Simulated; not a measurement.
# Sb3C5: what a guessed cell relaxes into, part 3 of 3

Where does this trial cell of Sb3C5 go when cell and atoms are let free?

DFT PBE, scalar-relativistic, plane waves, PAW. Earlier steps stand in the parts before.

## 4. Final relaxation

The end of the coarse run is made exact in the group found at a tolerance of 0.06 Å and reduced to its primitive cell.

Input file input.yaml:

```yaml
crystal:
  lattice:
    - [4.6776022945, 0.0, 0.0]
    - [0.0, 4.6776022945, 0.0]
    - [0.0, 0.0, 4.6776022945]
  atoms:
    - { symbol: Sb, position: [0.5, 0.0, 0.0] }
    - { symbol: Sb, position: [0.0, 0.5, 0.0] }
    - { symbol: Sb, position: [0.0, 0.0, 0.5] }
    - { symbol: C, position: [0.0, 0.5, 0.5] }
    - { symbol: C, position: [0.5, 0.0, 0.5] }
    - { symbol: C, position: [0.5, 0.5, 0.0] }
    - { symbol: C, position: [0.0, 0.0, 0.0] }
    - { symbol: C, position: [0.5, 0.5, 0.5] }
basis:
  ecutwfc: 420
kpoints:
  mp_grid: { grid: [8, 8, 8] }
hamiltonian:
  xc: pbe
scf:
  occupations: { method: gaussian, width: 0.1 }
output:
  forces: true
  stress: true
  eigenvalues: true
relax:
  adjacent_minimum: "off"
  f_tol: 0.01
  max_steps: 80
  cell: { stress_tol: 0.05 }
```

Run with:

```console
$ dft run input.yaml --threads 1 --pin off --max-ram 2048MiB --backend cpu --events-out ev --progress --plain --runs-dir out
```

Log:

```text
Warning: RAYON_NUM_THREADS=1 ignored (pool sized by the plan → 1); use --threads N
Engine: dft, x86_64-unknown-linux-gnu
Pseudopotentials: kind: paw
Pseudopotential: Sb, paw, valence charge 15, recommended cutoff 420 eV (normal), Sb.paw
Pseudopotential: C, paw, valence charge 4, recommended cutoff 420 eV (normal), C.paw
Functional definition: PBE
  parameter kappa = 0.804
  parameter beta = 0.06672455060314922
  exchange = pbe_x(kappa = kappa, mu = beta*pi^2/3)
  correlation = pbe_c(beta = beta)
Crystal: 8 atoms, lattice volume = 102.346 Å³
Basis set: ecut = 420 eV, 2007 PW (Γ), exchange–correlation on 64×64×64 points (8 copies of the dense FFT grid, shifted against one another)
Bands: 41, of which v1, the nominal top of the filled ones, is band 33 counted from 1 (32 counted from 0)
Symmetry: 48 space group operations
Space group: Pm-3m (ITA 221), of the structure as read, at distance tolerance 4.7e-5 Å
k-points: 35 of 512
Non-local potential: Sb, projectors of the file, l = 0: 2, l = 1: 2, l = 2: 2, l = 3: 2
Non-local potential: C, projectors of the file, l = 0: 2, l = 1: 2, l = 2: 1
PAW form: soft (Blöchl's): semilocal exchange-correlation on the pseudo side does not see the compensation charge
PAW one-centre angular grid: Sb, 590 points (default); XC on 64 Gauss nodes
PAW one-centre angular grid: C, 110 points (default); XC on 64 Gauss nodes
Initial density: superposition of atomic densities (neutral atoms: chi_scale 0, normalization atom), corrected by the library's trained network
Initial wavefunctions: pseudopotential atomic-orbital guess
Functional: x = pbe(κ = 0.804, μ = 0.2195149727645171), c = pbe(β = 0.06672455060314922)
SCF iter   1: F=—  HF=-20690.919209 eV  |F-HF|=—  |Δ(HF+E_count)|=         —  Δρ=4.75e-3  dr2=4.13e-2  ethr=1.77e-3  ⟨swp⟩=7.5  Hψ=6099  notcnv=0  defer=10
preconditioner: auto → Kerker (q_TF=auto, 2.529 Å⁻¹)  [metal: Δε(μ)=0.038 eV  Ē_g=9.471 eV  σ=0.100 eV  W_gap=0.21  n_scr=26 (ndim 8)  ℏωp=21.7 eV  f_vac=0.000  D(μ)=2.98/eV (n_scr^D=18)]
SCF iter   2: F=—  HF=-20690.913537 eV  |F-HF|=—  |Δ(HF+E_count)|=   5.67e-3  Δρ=2.58e-3  dr2=1.41e-2  ethr=6.35e-5  ⟨swp⟩=1.1  Hψ=1717  notcnv=0  defer=13
SCF iter   3: F=—  HF=-20690.911490 eV  |F-HF|=—  |Δ(HF+E_count)|=   2.05e-3  Δρ=7.35e-4  dr2=4.64e-4  ethr=2.16e-5  ⟨swp⟩=2.4  Hψ=2108  notcnv=0  defer=14
SCF iter   4: F=—  HF=-20690.911278 eV  |F-HF|=—  |Δ(HF+E_count)|=   2.12e-4  Δρ=3.00e-4  dr2=1.03e-4  ethr=7.14e-7  ⟨swp⟩=2.0  Hψ=2122  notcnv=0  defer=14
SCF iter   5: F=—  HF=-20690.911250 eV  |F-HF|=—  |Δ(HF+E_count)|=   2.83e-5  Δρ=1.01e-4  dr2=8.63e-6  ethr=1.58e-7  ⟨swp⟩=2.0  Hψ=2460  notcnv=0  defer=14
SCF iter   6: F=—  HF=-20690.911281 eV  |F-HF|=—  |Δ(HF+E_count)|=   3.15e-5  Δρ=1.96e-5  dr2=4.54e-7  ethr=1.33e-8  ⟨swp⟩=2.0  Hψ=2437  notcnv=0  defer=14
SCF iter   7: F=-20690.911281 eV  HF=-20690.911281 eV  |F-HF|=1.51e-9  |Δ(HF+E_count)|=   4.56e-8  Δρ=3.94e-6  dr2=1.66e-8  ethr=1.54e-10  ⟨swp⟩=9.6  Hψ=6009  notcnv=0
SCF 1 converged in 7 iterations: F = -20690.911281 eV  dr2 = 1.66e-8
relax step   1: F+E_penalty+E_count = -20690.91128105 eV  Δ(F+E_penalty+E_count) = +0.000e0 eV  max|allowed force component| = 1.415e-28 eV/Å  Δτ_max = 0.0000 Å  P = -2.102 GPa  Ω = 102.346 Å³  (7 SCF iters, dr2 threshold 1.00e-7 eV, accepted)
Crystal: 8 atoms, lattice volume = 100.273 Å³
Basis set: ecut = 420 eV, 1935 PW (Γ), exchange–correlation on 64×64×64 points (8 copies of the dense FFT grid, shifted against one another)
Initial density: handed on by an earlier stage of this run
Initial wavefunctions: those handed on with the density
iter 1 solved again at ethr=2.81e-5 eV; its pass at ethr=3.10e-3 eV (dr2=1.82e-2 eV) is discarded
SCF iter   1: F=—  HF=-20690.928094 eV  |F-HF|=—  |Δ(HF+E_count)|=         —  Δρ=3.74e-3  dr2=1.89e-2  ethr=2.81e-5  ⟨swp⟩=1.1  Hψ=6844  notcnv=0
preconditioner: auto → Kerker (q_TF=auto, 2.538 Å⁻¹)  [metal: Δε(μ)=0.030 eV  Ē_g=20.339 eV  σ=0.100 eV  W_gap=0.17  n_scr=26 (ndim 8)  ℏωp=29.9 eV  f_vac=0.000  D(μ)=3.08/eV (n_scr^D=26)]
SCF iter   2: F=—  HF=-20690.924594 eV  |F-HF|=—  |Δ(HF+E_count)|=   3.50e-3  Δρ=1.94e-3  dr2=5.27e-3  ethr=2.81e-5  ⟨swp⟩=1.3  Hψ=1450  notcnv=0
SCF iter   3: F=—  HF=-20690.923417 eV  |F-HF|=—  |Δ(HF+E_count)|=   1.18e-3  Δρ=2.87e-4  dr2=6.05e-5  ethr=8.11e-6  ⟨swp⟩=2.0  Hψ=1949  notcnv=0
SCF iter   4: F=—  HF=-20690.923495 eV  |F-HF|=—  |Δ(HF+E_count)|=   7.77e-5  Δρ=6.10e-5  dr2=4.55e-6  ethr=9.30e-8  ⟨swp⟩=2.0  Hψ=1906  notcnv=0
iter 5 did not close the SCF: its close was put off for the readings that it lacked (scf_convergence_deferred on its scf_iter line)
SCF iter   5: F=-20690.923496 eV  HF=-20690.923496 eV  |F-HF|=2.20e-8  |Δ(HF+E_count)|=   1.26e-6  Δρ=1.52e-5  dr2=2.38e-7  ethr=6.99e-9  ⟨swp⟩=2.0  Hψ=2036  notcnv=0
SCF iter   6: F=-20690.923496 eV  HF=-20690.923496 eV  |F-HF|=1.20e-8  |Δ(HF+E_count)|=   7.80e-8  Δρ=3.32e-6  dr2=1.82e-8  ethr=3.66e-10  ⟨swp⟩=2.5  Hψ=4924  notcnv=0
SCF 2 converged in 6 iterations: F = -20690.923496 eV  dr2 = 1.82e-8
relax step   2: F+E_penalty+E_count = -20690.92349590 eV  Δ(F+E_penalty+E_count) = -1.221e-2 eV  max|allowed force component| = 1.182e-29 eV/Å  Δτ_max = 0.0000 Å  P = +0.845 GPa  Ω = 100.273 Å³  energy of the carried Pulay correction = +3.715e-3 eV  (6 SCF iters, dr2 threshold 8.00e-7 eV, accepted)
Crystal: 8 atoms, lattice volume = 100.859 Å³
iter 1 solved again at ethr=1.97e-6 eV; its pass at ethr=3.10e-3 eV (dr2=1.28e-3 eV) is discarded
SCF iter   1: F=—  HF=-20690.924274 eV  |F-HF|=—  |Δ(HF+E_count)|=         —  Δρ=1.09e-3  dr2=1.61e-3  ethr=1.97e-6  ⟨swp⟩=2.0  Hψ=6711  notcnv=0
preconditioner: auto → Kerker (q_TF=auto, 2.536 Å⁻¹)  [metal: Δε(μ)=0.043 eV  Ē_g=9.584 eV  σ=0.100 eV  W_gap=0.24  n_scr=26 (ndim 8)  ℏωp=21.9 eV  f_vac=0.000  D(μ)=2.98/eV (n_scr^D=18)]
SCF iter   2: F=—  HF=-20690.923978 eV  |F-HF|=—  |Δ(HF+E_count)|=   2.96e-4  Δρ=5.66e-4  dr2=4.53e-4  ethr=1.97e-6  ⟨swp⟩=1.9  Hψ=1659  notcnv=0
SCF iter   3: F=—  HF=-20690.923930 eV  |F-HF|=—  |Δ(HF+E_count)|=   4.80e-5  Δρ=8.68e-5  dr2=5.25e-6  ethr=6.97e-7  ⟨swp⟩=2.0  Hψ=1983  notcnv=0
iter 4 did not close the SCF: its close was put off for the readings that it lacked (scf_convergence_deferred on its scf_iter line)
SCF iter   4: F=-20690.923931 eV  HF=-20690.923932 eV  |F-HF|=1.45e-7  |Δ(HF+E_count)|=   1.81e-6  Δρ=2.15e-5  dr2=5.90e-7  ethr=8.08e-9  ⟨swp⟩=2.0  Hψ=1995  notcnv=0
iter 5 did not close the SCF: its close was put off for the readings that it lacked (scf_convergence_deferred on its scf_iter line)
SCF iter   5: F=-20690.923932 eV  HF=-20690.923932 eV  |F-HF|=9.76e-9  |Δ(HF+E_count)|=   4.15e-8  Δρ=5.26e-6  dr2=3.26e-8  ethr=9.08e-10  ⟨swp⟩=2.0  Hψ=2032  notcnv=0
SCF iter   6: F=-20690.923932 eV  HF=-20690.923932 eV  |F-HF|=6.18e-10  |Δ(HF+E_count)|=   3.12e-9  Δρ=8.46e-7  dr2=1.21e-9  ethr=5.01e-11  ⟨swp⟩=2.1  Hψ=3935  notcnv=0
SCF 3 converged in 6 iterations: F = -20690.923932 eV  dr2 = 1.21e-9
relax step   3: F+E_penalty+E_count = -20690.92393166 eV  Δ(F+E_penalty+E_count) = -4.358e-4 eV  max|allowed force component| = 9.343e-30 eV/Å  Δτ_max = 0.0000 Å  P = -0.023 GPa  Ω = 100.859 Å³  energy of the carried Pulay correction = +2.658e-3 eV  (6 SCF iters, dr2 threshold 8.00e-7 eV, accepted)
Initial wavefunctions: pseudopotential atomic-orbital guess (no wavefunctions were taken with the density)
iter 1 solved again at ethr=3.92e-7 eV; its pass at ethr=3.10e-3 eV (dr2=2.55e-4 eV) is discarded
SCF iter   1: F=—  HF=-20690.921154 eV  |F-HF|=—  |Δ(HF+E_count)|=         —  Δρ=5.58e-5  dr2=6.19e-7  ethr=3.92e-7  ⟨swp⟩=2.9  Hψ=9166  notcnv=0
preconditioner: auto → Kerker (q_TF=auto, 2.536 Å⁻¹)  [metal: Δε(μ)=0.040 eV  Ē_g=9.585 eV  σ=0.100 eV  W_gap=0.22  n_scr=26 (ndim 8)  ℏωp=21.9 eV  f_vac=0.000  D(μ)=2.99/eV (n_scr^D=18)]
SCF iter   2: F=—  HF=-20690.921209 eV  |F-HF|=—  |Δ(HF+E_count)|=   5.51e-5  Δρ=2.94e-5  dr2=1.20e-7  ethr=9.52e-10  ⟨swp⟩=2.5  Hψ=2641  notcnv=0
SCF iter   3: F=—  HF=-20690.921209 eV  |F-HF|=—  |Δ(HF+E_count)|=   4.14e-7  Δρ=5.18e-6  dr2=3.89e-9  ethr=1.84e-10  ⟨swp⟩=2.0  Hψ=2043  notcnv=0
iter 4 did not close the SCF: its close was put off for the readings that it lacked (scf_convergence_deferred on its scf_iter line)
SCF iter   4: F=-20690.921209 eV  HF=-20690.921209 eV  |F-HF|=1.82e-11  |Δ(HF+E_count)|=   1.27e-8  Δρ=3.89e-7  dr2=7.43e-11  ethr=5.98e-12  ⟨swp⟩=2.0  Hψ=2043  notcnv=0
iter 5 did not close the SCF: its close was put off for the readings that it lacked (scf_convergence_deferred on its scf_iter line)
SCF iter   5: F=-20690.921209 eV  HF=-20690.921209 eV  |F-HF|=3.64e-12  |Δ(HF+E_count)|=  4.73e-11  Δρ=5.74e-8  dr2=2.56e-12  ethr=1.00e-12  ⟨swp⟩=1.0  Hψ=1430  notcnv=0
iter 6 did not close the SCF: its close was put off for the readings that it lacked (scf_convergence_deferred on its scf_iter line)
SCF iter   6: F=-20690.921209 eV  HF=-20690.921209 eV  |F-HF|=0.00e0  |Δ(HF+E_count)|=  3.64e-12  Δρ=1.32e-8  dr2=2.31e-13  ethr=1.00e-12  ⟨swp⟩=1.0  Hψ=1430  notcnv=0
iter 7 did not close the SCF: its close was put off for the readings that it lacked (scf_convergence_deferred on its scf_iter line)
SCF iter   7: F=-20690.921209 eV  HF=-20690.921209 eV  |F-HF|=0.00e0  |Δ(HF+E_count)|=    0.00e0  Δρ=5.49e-9  dr2=4.21e-14  ethr=1.00e-12  ⟨swp⟩=1.0  Hψ=1430  notcnv=0
SCF iter   8: F=-20690.921209 eV  HF=-20690.921209 eV  |F-HF|=0.00e0  |Δ(HF+E_count)|=  7.28e-12  Δρ=1.11e-9  dr2=1.56e-15  ethr=1.00e-12  ⟨swp⟩=1.6  Hψ=3122  notcnv=0
SCF 4 converged in 8 iterations: F = -20690.921209 eV  dr2 = 1.56e-15
relax step   4: F+E_penalty+E_count = -20690.92120924 eV  Δ(F+E_penalty+E_count) = +2.722e-3 eV  max|allowed force component| = 9.450e-30 eV/Å  Δτ_max = 0.0000 Å  P = -0.044 GPa  Ω = 100.859 Å³  stress off target by 4.37e-2 GPa  SCF on the basis re-selected at this cell (its energy is not comparable with the rows above)  (8 SCF iters)
basis re-selected at this cell: Δ(F+E_penalty+E_count) = +2.722e-3 eV, ΔP = -0.021 GPa vs the last step (what re-selecting the basis moved, of the pressure what is left beyond the Pulay correction that the steps carried, after the strain that the cell walked since its last selection, with what the two solves' SCF thresholds leave and, on support functions, any second-order correction that the steps lacked; it is no measure of the basis error at this ecutwfc). This SCF's stress stands 4.37e-2 GPa from its target on what of the cell is left free (relax.cell.stress_tol is 5.00e-2 GPa) and its largest allowed force component is 9.45e-30 eV/Å (relax.f_tol is 1.00e-2 eV/Å): within both
SCF converged after 8 iterations
Free energy (F): -20690.921209 eV
Harris-Foulkes:  -20690.921209 eV  (|F-HF|=0.00e0)
Internal energy: -20690.906239 eV  (E = F + TS)
E sigma→0 (E₀):  -20690.913724 eV
Entropy (-TS):   -0.014970 eV (-1.871 meV/atom)
Fermi energy:    13.312713 eV
--- Per-component energies (eV) ---
  E_band       = -252.393433
  E_kinetic    = 1037.834293
  E_local      = -4375.824339  (includes V_loc(G=0)·N_el)
  E_nonlocal   = 1231.696504
  E_hartree    = 1978.232884
  E_xc         = -650.757542
  E_vxc        = -580.701154  (∫ρ·V_xc dr)
  E_paw        = -14224.279205  (= ΣΔE_a)
  E_vpaw       = -1521.864524  (= ΣTr[D̂ρ^β])
  E_aug_tail   = 0.000019  (compensation charges beyond the density's cutoff)
  E_ewald      = -5687.808854
  E_smearing   = -0.014970  (= −TS)
  E_closure    = -0.000000  (closes the sum)
  Σ components = -20690.921209   (vs F -20690.921209, Δ=0.00e0)
--- Forces (eV/Å), atoms counted from 1 ---
  atom   1  Sb     0.00000000     0.00000000     0.00000000
  atom   2  Sb    -0.00000000     0.00000000    -0.00000000
  atom   3  Sb     0.00000000    -0.00000000     0.00000000
  atom   4  C      0.00000000    -0.00000000     0.00000000
  atom   5  C     -0.00000000     0.00000000     0.00000000
  atom   6  C     -0.00000000    -0.00000000     0.00000000
  atom   7  C     -0.00000000     0.00000000    -0.00000000
  atom   8  C      0.00000000     0.00000000     0.00000000
  max |Σ_I F_I| component: 2.08e-29 eV/Å
--- Stress (GPa, compression-positive) ---
       -0.043652      -0.000000       0.000000
       -0.000000      -0.043652       0.000000
        0.000000       0.000000      -0.043652
  P = ⅓ Tr σ = -0.0437 GPa (-0.437 kbar)
--- Band table (eV; the first three rows and the last of 35) ---
  k-point 0: bands = ["-16.5466", "-16.5089", "-16.5089", "-16.5089", "-16.4448", "-16.4448", "-16.4101", "-16.4101", "-16.3737", "-16.3737", "-16.3737", "-16.3629", "-16.3629", "-16.3629", "-16.3341", "-3.0918", "2.2669", "2.2669", "2.4259", "5.1998", "5.1998", "5.1998", "6.5878", "8.3598", "8.3598", "8.9405", "8.9405", "8.9405", "9.3500", "9.3500", "9.3500", "12.0332", "12.0332", "12.0332", "12.9888", "17.5767", "17.5767", "17.5767", "18.1009", "18.1009", "18.1009"]
  k-point 1: bands = ["-16.5420", "-16.5086", "-16.5037", "-16.5037", "-16.4446", "-16.4411", "-16.4140", "-16.4100", "-16.3740", "-16.3740", "-16.3740", "-16.3685", "-16.3685", "-16.3629", "-16.3375", "-2.9937", "1.6810", "2.3523", "2.4529", "5.2946", "5.2946", "5.8412", "6.3399", "7.1618", "8.2497", "8.8168", "8.8168", "9.3305", "9.3305", "9.9998", "10.3289", "11.4148", "11.9006", "11.9006", "13.8635", "17.6400", "17.6608", "17.8713", "17.8713", "18.1368", "18.1368"]
  k-point 2: bands = ["-16.5292", "-16.5078", "-16.4884", "-16.4884", "-16.4446", "-16.4310", "-16.4244", "-16.4097", "-16.3854", "-16.3854", "-16.3748", "-16.3738", "-16.3738", "-16.3629", "-16.3470", "-2.7024", "0.5904", "2.6029", "2.6601", "5.4559", "5.5684", "5.5684", "5.9304", "7.1415", "8.3250", "8.3250", "8.7275", "9.4981", "9.4981", "10.1159", "11.5467", "11.5467", "11.8283", "12.1190", "15.0826", "16.4568", "17.9058", "18.1182", "18.1182", "18.7416", "18.7416"]
  k-point 34: bands = ["-16.4863", "-16.4863", "-16.4863", "-16.4638", "-16.4638", "-16.4638", "-16.4217", "-16.4217", "-16.4217", "-16.4097", "-16.3619", "-16.3619", "-16.3566", "-16.3566", "-16.3566", "0.5256", "1.6661", "1.6661", "1.6661", "1.8142", "1.8142", "1.8142", "3.1633", "12.3095", "12.3095", "12.3095", "12.5118", "12.5118", "12.5118", "13.6699", "13.6699", "13.9870", "13.9870", "13.9870", "14.3669", "15.0788", "15.5291", "15.5291", "15.5291", "15.8274", "15.8274"]
--- Relaxed structure (3 steps of the walk, 3 accepted, 1 SCFs on fresh bases) ---
  F+E_penalty+E_count = -20690.92120924 eV   max|allowed force component| = 9.450e-30 eV/Å   (the final SCF, on the basis selected at the relaxed cell)
  cell:  # Å, volume = 100.8589 Å³
    - [4.654840360573557, -4.81482486096809e-34, -1.9259299443872354e-34]
    - [-9.950638046000719e-34, 4.654840360573557, -6.419766481290786e-35]
    - [-1.9259299443872354e-34, -6.419766481290786e-35, 4.654840360573557]
  atoms:
    - { symbol: Sb, position: [0.5, 7.205352636840663e-35, -9.264024818798268e-35] }
    - { symbol: Sb, position: [-8.406244742978991e-35, 0.5, -3.774232333585474e-35] }
    - { symbol: Sb, position: [-1.1151140985584457e-34, -1.029336090966672e-35, 0.5] }
    - { symbol: C, position: [5.198147259436768e-34, 0.5, 0.5] }
    - { symbol: C, position: [0.5, -3.7742323335789983e-35, 0.5] }
    - { symbol: C, position: [0.5, 0.5, 4.4604563942359027e-35] }
    - { symbol: C, position: [-1.3896037228211138e-34, 1.269514512205408e-34, 4.4604563942377747e-35] }
    - { symbol: C, position: [0.5, 0.5, 0.5] }
```

It took 19 s on 1 thread of Intel Xeon 6975P-C (Granite Rapids), shared host; peak memory 0.45 GiB.

The steps of the relaxation:

| step | E - E(step 1) (eV/cell) | largest force component (eV/Å) | pressure (GPa) | volume (Å³) |
| --- | --- | --- | --- | --- |
| 1 | 0.0000 | 0.0000 | -2.10 | 102.35 |
| 2 | -0.0122 | 0.0000 | 0.84 | 100.27 |
| 3 | -0.0127 | 0.0000 | -0.02 | 100.86 |
| 4 | -0.0099 | 0.0000 | -0.04 | 100.86 |

Step 1 is the start. Step 4 repeats the geometry before it on a plane-wave basis chosen anew for that cell, so its energy need not be comparable with the rows above.

|  | before | after | change |
| --- | --- | --- | --- |
| a (Å) | 4.678 | 4.655 | -0.5 % |
| b (Å) | 4.678 | 4.655 | -0.5 % |
| c (Å) | 4.678 | 4.655 | -0.5 % |
| volume (Å³/atom) | 12.79 | 12.61 | -1.5 % |
| shortest distance (Å) | 2.339 | 2.327 | -0.5 % |
| space group (0.01 Å) | Pm-3m | Pm-3m | same |

The run keeps the 48 symmetry operations of the start, so it could not have lowered the symmetry.

## 5. Results

The summary covers parts 1 to 3. Changes of volume or cell count from the first structure of part 1.

| quantity | value |
| --- | --- |
| symmetry at the end (tolerance 0.05 Å) | space group Pm-3m (No. 221) |
| conventional cell | a = 4.655 Å, b = 4.655 Å, c = 4.655 Å, α = 90.00°, β = 90.00°, γ = 90.00° |
| volume | 12.61 Å³/atom |
| energy over the elements | +2.16 eV/atom |
| gap on the mesh | none (metal) |

**Reading.** The space group Pm-3m (No. 221) is kept, and the volume per atom shrinks by 44.3 % from the first guess. The formation energy is positive, so the separate elements lie lower. No finished test with a distortion of lower symmetry is shown, so the end may be a saddle point. Spin-orbit coupling is left out for Sb.
